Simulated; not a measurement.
# CaGaSnH: single points about a listed cell

Method: DFT PBE, scalar-relativistic, plane waves, PAW.

### 1 Starting point

The structure is trigonal, space group P3m1 (No. 156). The conventional cell has a = 4.385 Å, b = 4.385 Å, c = 4.968 Å, α = 90.00°, β = 90.00°, γ = 120.00°. Around Ca (site symmetry 3m) lie 3 H at 2.54 Å. Around Ga (site symmetry 3m) lie 1 H at 1.73 Å. Around Sn (site symmetry 3m) lie 3 Ga at 2.67 Å. H (site symmetry 3m) is surrounded by 1 Ga at 1.73 Å.

As a file:

```cif
data_structure
_symmetry_space_group_name_H-M 'P 1'
_symmetry_Int_Tables_number 1
_cell_length_a 4.3852
_cell_length_b 4.3852
_cell_length_c 4.9679
_cell_angle_alpha 90.000
_cell_angle_beta 90.000
_cell_angle_gamma 120.000
_cell_volume 82.73
loop_
_atom_site_label
_atom_site_type_symbol
_atom_site_fract_x
_atom_site_fract_y
_atom_site_fract_z
_atom_site_occupancy
Ca1 Ca 0.33333 0.66667 0.00000 1
Ga1 Ga 0.00000 0.00000 0.61640 1
Sn1 Sn 0.66667 0.33333 0.44650 1
H1 H 0.00000 0.00000 0.96400 1
```

The structure comes from the Crystallography Open Database.

### 2 A distortion of lower symmetry

Against the listed cell: strain xx, yy, zz, yz, xz, xy = -2.8, -0.7, +4.2, -0.5, +0.9, +1.9 %; atoms moved by 0.10 Å root mean square, at most 0.12 Å.

input.yaml reads:

```yaml
crystal:
  lattice:
    - [4.2604829765, 0.0823540186, 0.0392913741]
    - [-2.058920816, 3.7308814392, -0.0392797592]
    - [0.044512384, -0.025684043, 5.178588639]
  atoms:
    - { symbol: Ca, position: [0.3237517899, 0.6762482101, -0.0192466339] }
    - { symbol: Ga, position: [0.0058202333, -0.0058202333, 0.6294222073] }
    - { symbol: Sn, position: [0.6632755999, 0.3367244001, 0.4319894855] }
    - { symbol: H, position: [0.0071523768, -0.0071523768, 0.984734941] }
basis:
  ecutwfc: 420
kpoints:
  mp_grid: { grid: [9, 9, 8] }
hamiltonian:
  xc: pbe
scf:
  occupations: { method: gaussian, width: 0.05 }
output:
  forces: true
  stress: true
  eigenvalues: true
  populations: true
```

**Question.** How long does this run take on 1 thread of an x86-64 CPU, shared host, and how much memory does it need?

About 35 s, with a peak of 0.76 GiB.
